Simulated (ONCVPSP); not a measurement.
**Chlorine: generating and testing an ONCV potential**

Aim: build the potential from the settings below, then test how well it stands in for the atom: other configurations, scattering, ghost states and the plane-wave cutoff that it needs.

The numbers are computed with ONCVPSP 4.0.1.1 (patched build) (PBEsol, scalar-relativistic, spin-unpolarised reference atom).

**1. The atom and the settings**

Typed settings, in words:

* element: chlorine (Cl, Z = 17)
* type: optimised norm-conserving Vanderbilt (ONCV)
* frozen core: [Ne]
* valence charge: 7
* reference configuration: 3s2 3p5
* partial waves: 3s: rc 1.40 bohr, ncon 4, nbas 7, qcut 3.6 1/bohr, 3 projectors, debl 1.2 Ha; 3p: rc 1.10 bohr, ncon 4, nbas 8, qcut 7.5 1/bohr, 1 projector; d scattering state at 0.28 Ha: rc 1.10 bohr, ncon 3, nbas 7, qcut 10.1 1/bohr, local
* local potential: the d channel
* core correction: Teter function, fcfact 4.25, rcfact 1.7

The outer shells as boxes (Hund's rule for the drawing; the calculation is spin-unpolarised):

```
[Ne] core
3s [↑↓]
3p [↑↓][↑↓][↑ ]
```

The nodes and maxima of the atom's own shells, from an earlier all-electron run, set the scale for the radii.

All-electron outer shells of the reference configuration (PBEsol, scalar-relativistic, ld1.x):

```tsv
shell	level (eV)	outermost node (bohr)	outermost maximum (bohr)
2s	-252.19	0.12	0.36
2p	-191.42	–	0.30
3s	-20.62	0.56	1.27
3p	-8.56	0.53	1.43
```

**2. The generation run**

Cl.dat reads:

```
# ATOM AND REFERENCE CONFIGURATION
# atsym  z   nc   nv     iexc    psfile
  Cl 17.00    3    2  -116133      upf
#
#   n    l    f
    1    0    2.00
    2    0    2.00
    2    1    6.00
    3    0    2.00
    3    1    5.00
#
# PSEUDOPOTENTIAL AND OPTIMIZATION
# lmax
    2
#
#   l,   rc,      ep,       ncon, nbas, qcut
    0    1.40    0.00    4    7    3.60
    1    1.10    0.00    4    8    7.50
    2    1.10    0.28    3    7   10.10
#
# LOCAL POTENTIAL
# lloc, lpopt,  rc(5),   dvloc0
    2    5    1.10    0.00
#
# VANDERBILT-KLEINMAN-BYLANDER PROJECTORs
# l, nproj, debl
    0    3    1.20
    1    1    1.00
    2    0    3.20
#
# MODEL CORE CHARGE
# icmod, fcfact, rcfact
    3    4.25    1.70
#
# LOG DERIVATIVE ANALYSIS
# epsh1, epsh2, depsh
   -2.00    5.00    0.02
#
# OUTPUT GRID
# rlmax, drl
    6.00    0.01
#
# TEST CONFIGURATIONS
# ncnf
    4
# nvcnf
#   n    l    f
    2
    3    0    2.00
    3    1    4.00
#
    2
    3    0    2.00
    3    1    3.00
#
    2
    3    0    2.00
    3    1    2.00
#
    2
    3    0    1.00
    3    1    6.00
#
```

Command:

```
$ oncvpsp.x < Cl.dat > Cl.out
```

The output, Cl.out (without the consistency checks and plot data):

```text
ONCVPSP  (Optimized Norm-Conservinng Vanderbilt PSeudopotential)
scalar-relativistic version 4.0.1.1, modified

#   n    l    f        energy (Ha)
    1    0    2.00    -1.0094387E+02
    2    0    2.00    -9.2678490E+00
    2    1    6.00    -7.0345537E+00
    3    0    2.00    -7.5771173E-01
    3    1    5.00    -3.1463270E-01

Reference configufation results
  iterations    23
  all-electron total energy (Ha)   -4.60740811D+02

Begin loop to  construct optimized pseudo wave functions
and semi-local pseudopoentials for all angular momenta

   Wellstate for l =  0  n =  4
     eigenvalue =   0.4423
     asymptotic potential =   0.9423
     half-point radius =  3.8802

   Wellstate for l =  0  n =  5
     eigenvalue =   1.6423
     asymptotic potential =   2.1423
     half-point radius =  3.9279

Calculating optimized projector #   1

 for l=   0

    Fraction of norm inside rc  0.460037
    Optimizing pswf for qcut=   3.61 a_B^-1,  ecut=   6.51 Ha
    Residual kinetic energy error=  3.78D-02 Ha

    Energy error per electron        Cutoff
         Ha          eV             Ha
         0.01000     0.27211       19.06
         0.00100     0.02721       53.55
         0.00010     0.00272       64.29
         0.00001     0.00027       88.75

Calculating optimized projector #   2

 for l=   0

    Fraction of norm inside rc  0.112101
    Optimizing pswf for qcut=   3.61 a_B^-1,  ecut=   6.51 Ha
    Residual kinetic energy error=  1.99D-02 Ha

    Energy error per electron        Cutoff
         Ha          eV             Ha
         0.01000     0.27211        8.29
         0.00100     0.02721       26.06
         0.00010     0.00272       74.33
         0.00001     0.00027       92.46

Calculating optimized projector #   3

 for l=   0

    Fraction of norm inside rc  0.077280
    Optimizing pswf for qcut=   3.61 a_B^-1,  ecut=   6.51 Ha
    Residual kinetic energy error=  3.47D-02 Ha

    Energy error per electron        Cutoff
         Ha          eV             Ha
         0.01000     0.27211        9.34
         0.00100     0.02721       25.30
         0.00010     0.00272       75.42
         0.00001     0.00027       93.61

Calculating optimized projector #   1

 for l=   1

    Fraction of norm inside rc  0.156220
    Optimizing pswf for qcut=   7.50 a_B^-1,  ecut=  28.14 Ha
    Residual kinetic energy error=  6.82D-04 Ha

    Energy error per electron        Cutoff
         Ha          eV             Ha
         0.01000     0.27211        5.34
         0.00100     0.02721       13.58
         0.00010     0.00272      148.98
         0.00001     0.00027      178.99

   Wellstate for l =  2  n =  3
     eigenvalue =   0.2800
     asymptotic potential =   0.7800
     half-point radius =  4.9531

Calculating optimized projector #   1

 for l=   2

    Fraction of norm inside rc  0.070452
    Optimizing pswf for qcut=  10.12 a_B^-1,  ecut=  51.17 Ha
    Residual kinetic energy error=  1.49D-05 Ha

    Energy error per electron        Cutoff
         Ha          eV             Ha
         0.01000     0.27211       21.61
         0.00100     0.02721       34.19
         0.00010     0.00272       43.75
         0.00001     0.00027       56.52

Construct Vanderbilt / Kleinmman-Bylander projectors

B matrix Hermiticity error, ll=   0
   1   2    7.3307E-05
   1   3   -1.4561E-04
   2   3    4.3728E-05

  Orthonormal projector coefficients -8.0570E+01  1.4176E+01  3.1849E+00

Model core correction analysis
  based on d2Exc/dn_idn_j

d2excae - all-electron derivatives

   -3.492284D-02   -2.897180D-02
   -2.897271D-02   -2.683500D-02

d2excps - pseudofunction derivatives with no core correction

   -3.752590D-02   -3.065387D-02
   -3.065502D-02   -2.817009D-02

rms 2nd derivative error    1.885336E-03

rmatch, rhocmatch    0.8296    2.9760

Teter function model core charge with specified parameters

d2excps - pseudofunction derivatives with core correction

   -3.020438D-02   -2.608336D-02
   -2.608362D-02   -2.505278D-02

rms 2nd derivative error    3.245383E-03

Pseudoatom total energy  -15.071859

Diagnostic tests using Vanderbilt-Kleinman-Bylander pseudopotentials
  1 or more projectors used as specified by nproj input data

   l    rcore       rmatch      e in        delta e   norm test  slope test

   0   1.4043791   1.4470191  -0.7577117  -0.0000080   1.0000500   1.0000770
   0   1.4043791   1.4470191   0.4422883   0.0000005   1.0001585   1.0001585
   0   1.4043791   1.4470191   1.6422883  -0.0000004   1.0002342   1.0002342

   1   1.1055163   1.1390821  -0.3146327   0.0000261   1.0000375   0.9999447

   2   1.1055163   1.1390821   0.2800000  -0.0000632   0.9999930   0.9999930

 Testing for bound ghosts
   n   l    E NL Schr. Eq   E Basis Diag.   E Cutoff

       0                      -28.879975    132.36  WARNING - GHOST(-)
   1   0       -0.757720       -0.753574    132.36

   2   1       -0.314607       -0.236414    179.83

 Testing for highly-localized positive-energy ghosts
       l    <radius>/rc     E Basis Diag.   E Cutoff

       0        0.993851        7.295013    132.36  WARNING - GHOST(+)

       0        0.979712        8.038566    132.36  WARNING - GHOST(+)

Test configuration 0

   n   l     f        eae           eps        diff
   1   0  2.0000 -100.94387123
   2   0  2.0000   -9.26784896
   2   1  6.0000   -7.03455371
   3   0  2.0000   -0.75771173   -0.75771976   -8.03D-06
   3   1  5.0000   -0.31463270   -0.31460663    2.61D-05

    Total energies and differences
      AE_ref= -4.60740811D+02  AE_tst= -4.60740811D+02  dif=  0.00D+00
      PS_ref= -1.50718593D+01  PS_tst= -1.50718593D+01  dif=  0.00D+00
      PSP excitation error=  0.00D+00

Test configuration 1

   n   l     f        eae           eps        diff
   1   0  2.0000 -101.42459736
   2   0  2.0000   -9.73857525
   2   1  6.0000   -7.50641650
   3   0  2.0000   -1.17629622   -1.17597199    3.24D-04
   3   1  4.0000   -0.71222314   -0.71177096    4.52D-04

    Total energies and differences
      AE_ref= -4.60740811D+02  AE_tst= -4.60232365D+02  dif=  5.08D-01
      PS_ref= -1.50718593D+01  PS_tst= -1.45635847D+01  dif=  5.08D-01
      PSP excitation error=  1.71D-04

Test configuration 2

   n   l     f        eae           eps        diff
   1   0  2.0000 -101.99702832
   2   0  2.0000  -10.29145545
   2   1  6.0000   -8.06143662
   3   0  2.0000   -1.64725619   -1.64665735    5.99D-04
   3   1  3.0000   -1.16248711   -1.16147709    1.01D-03

    Total energies and differences
      AE_ref= -4.60740811D+02  AE_tst= -4.59299011D+02  dif=  1.44D+00
      PS_ref= -1.50718593D+01  PS_tst= -1.36308967D+01  dif=  1.44D+00
      PSP excitation error=  8.37D-04

Test configuration 3

   n   l     f        eae           eps        diff
   1   0  2.0000 -102.65275710
   2   0  2.0000  -10.91661281
   2   1  6.0000   -8.68988166
   3   0  2.0000   -2.16031144   -2.16017540    1.36D-04
   3   1  2.0000   -1.65602073   -1.65497273    1.05D-03

    Total energies and differences
      AE_ref= -4.60740811D+02  AE_tst= -4.57893165D+02  dif=  2.85D+00
      PS_ref= -1.50718593D+01  PS_tst= -1.22260680D+01  dif=  2.85D+00
      PSP excitation error=  1.86D-03

Test configuration 4

   n   l     f        eae           eps        diff
   1   0  2.0000 -100.99391921
   2   0  2.0000   -9.31767071
   2   1  6.0000   -7.08366298
   3   0  1.0000   -0.78183117   -0.78222433   -3.93D-04
   3   1  6.0000   -0.33460101   -0.33459660    4.41D-06

    Total energies and differences
      AE_ref= -4.60740811D+02  AE_tst= -4.60295637D+02  dif=  4.45D-01
      PS_ref= -1.50718593D+01  PS_tst= -1.46264579D+01  dif=  4.45D-01
      PSP excitation error= -2.27D-04
```

Wall time 4 s (1 thread of Neoverse-N1, shared host).

All-electron and pseudo partial waves u(r) = r·R(r), from the program's wave files:

```tsv
r (bohr)	3s AE	3s PS	3p AE	3p PS
0.070	0.1985	0.0372	-0.1213	0.0049
0.140	-0.0837	0.0778	-0.2753	0.0201
0.210	-0.3278	0.1236	-0.3533	0.0460
0.280	-0.4315	0.1741	-0.3504	0.0817
0.350	-0.4115	0.2267	-0.2879	0.1243
0.420	-0.3075	0.2787	-0.1883	0.1720
0.490	-0.1570	0.3280	-0.0701	0.2244
0.560	0.0118	0.3752	0.0538	0.2819
0.630	0.1802	0.4230	0.1747	0.3425
0.700	0.3366	0.4750	0.2873	0.4027
0.770	0.4746	0.5340	0.3886	0.4595
0.840	0.5916	0.6001	0.4774	0.5133
0.910	0.6871	0.6701	0.5533	0.5665
0.980	0.7616	0.7382	0.6164	0.6191
1.050	0.8166	0.7976	0.6674	0.6675
1.120	0.8540	0.8430	0.7070	0.7070
1.190	0.8761	0.8716	0.7364	0.7364
1.260	0.8851	0.8840	0.7567	0.7567
1.330	0.8833	0.8831	0.7691	0.7691
1.400	0.8724	0.8724	0.7746	0.7746
1.470	0.8544	0.8543	0.7743	0.7742
1.540	0.8307	0.8307	0.7690	0.7690
1.610	0.8029	0.8028	0.7596	0.7596
1.680	0.7719	0.7718	0.7469	0.7469
1.750	0.7387	0.7387	0.7315	0.7315
1.820	0.7042	0.7042	0.7139	0.7139
```

Densities times 4π (e/bohr³); a dash where the program caps the true core:

```tsv
r (bohr)	pseudo valence	true core	model core
0.070	0.5899	–	12.55
0.210	0.9331	–	11.79
0.350	1.47	–	10.4
0.490	1.945	–	8.596
0.630	2.38	–	6.644
0.770	2.742	4.994	4.784
0.910	3.022	1.481	3.193
1.050	3.175	0.4383	1.962
1.190	2.988	0.1299	1.098
1.330	2.554	0.03859	0.5518
1.470	2.063	0.01156	0.2437
1.610	1.61	0.003471	0.09096
1.750	1.23	0.001051	0.02676
```

**3. The configuration tests of the same run**

Energies count from the reference configuration 3s2 3p5; the error is all-electron less pseudo.

```csv
valence configuration,charge,ΔE all-electron (eV),error AE − PS (meV)
3s2 3p4,+1,13.836,+4.7
3s2 3p3,+2,39.233,+23
3s2 3p2,+3,77.489,+51
3s1 3p6,0,12.114,-6.2
```

**4. Scattering by logarithmic derivatives**

Taken from the files of the generation run. The phase is arctan(r·R′/R) of the radial function R, unwrapped, with energies in Ha. A pole is an energy at which the radial function vanishes at the test radius. The pseudo phase is shifted by a multiple of π to meet the all-electron one at the reference energy. Levels narrower than the energy grid can be missing from the poles. The last column is the largest difference on the grid between −0.5 and +0.5 Ha.

| channel | radius (bohr) | reference (Ha) | poles AE | poles PS | window around the reference with phases within 0.05 rad (Ha) | largest difference near zero (rad) |
| --- | --- | --- | --- | --- | --- | --- |
| s | 1.42 | -0.76 | 2.21 | 2.21 | the whole range | 0.000 |
| p | 1.12 | -0.31 | none | 4.14 | below 1.8 | 0.010 |
| d | 1.12 | 0.28 | none | none | the whole range | 0.001 |

Phases (rad) along the scan:

```tsv
E (Ha)	p AE	p PS	s AE	s PS
-1.98	0.704	0.673	0.277	0.277
-1.62	0.569	0.544	-0.127	-0.127
-1.26	0.396	0.380	-0.540	-0.540
-0.90	0.185	0.177	-0.855	-0.855
-0.54	-0.058	-0.059	-1.065	-1.065
-0.18	-0.309	-0.309	-1.206	-1.206
0.18	-0.539	-0.545	-1.305	-1.305
0.54	-0.733	-0.747	-1.377	-1.377
0.90	-0.887	-0.912	-1.434	-1.434
1.26	-1.008	-1.043	-1.479	-1.479
1.62	-1.103	-1.148	-1.517	-1.517
1.98	-1.179	-1.234	-1.551	-1.551
2.34	-1.241	-1.305	-1.581	-1.581
2.70	-1.292	-1.367	-1.610	-1.610
3.06	-1.335	-1.422	-1.637	-1.637
3.42	-1.372	-1.472	-1.665	-1.665
3.78	-1.404	-1.521	-1.694	-1.694
4.14	-1.432	-1.570	-1.726	-1.726
4.50	-1.457	-1.623	-1.762	-1.762
4.86	-1.479	-1.683	-1.804	-1.806
```

**5. Convergence and ghost test**

From the same output: the cutoffs (Ha) at which the residual kinetic energy of the hardest occupied pseudo-wave falls to 1 and 0.1 mHa per electron are 54 Ha and 149 Ha.

The program's own ghost test: GHOST(-) flagged for s at -785.9 eV; GHOST(+) flagged for s at 198.5 eV, s at 218.7 eV.

Cutoff (Ha) at which the first wave of each channel reaches a given error (Ha per electron):

```tsv
error	s	p	d
1.0e-02	19.1	5.3	21.6
3.2e-03	44.4	6.8	28.3
1.0e-03	53.5	13.6	34.2
3.2e-04	59.5	83.6	39.4
1.0e-04	64.3	149.0	43.7
3.2e-05	69.9	165.5	48.0
1.0e-05	88.8	179.0	56.5
```

**6. What came out**

| quantity | value |
| --- | --- |
| cutoffs for 1 and 0.1 mHa per electron, occupied waves | 54 Ha and 149 Ha |
| bound ghosts | s at -785.86 eV |
| GHOST(+) flags | s at 199 eV, s at 219 eV |
| largest test error (AE − PS) | +51 meV, for 3s2 3p2 |
| largest phase difference near zero energy, channels read | 0.010 rad |
| rms error of d²Exc/dn², without and with the model core | 1.89 and 3.25 mHa |

What this shows: A bound ghost (s) makes it unfit for use: electrons can fall into a state that the atom doesn't have. By total energies transferability is fair: the largest error is 51 meV on 77.5 eV, for 3s2 3p2. That test lies far up in energy; among those under 40 eV, nearer to bonding, the largest error is 23 meV. The potential is hard: the looser tolerance needs 54 Ha. The tighter tolerance needs 149 Ha, and converged work needs a cutoff nearer that. At the looser tolerance the 3s wave is the slowest; 3p needs 14 Ha. Near zero energy the phases of the channels with partial waves agree within 0.010 rad. The program also flags highly localised states, GHOST(+) (s). All of this concerns the isolated atom, not yet a solid.
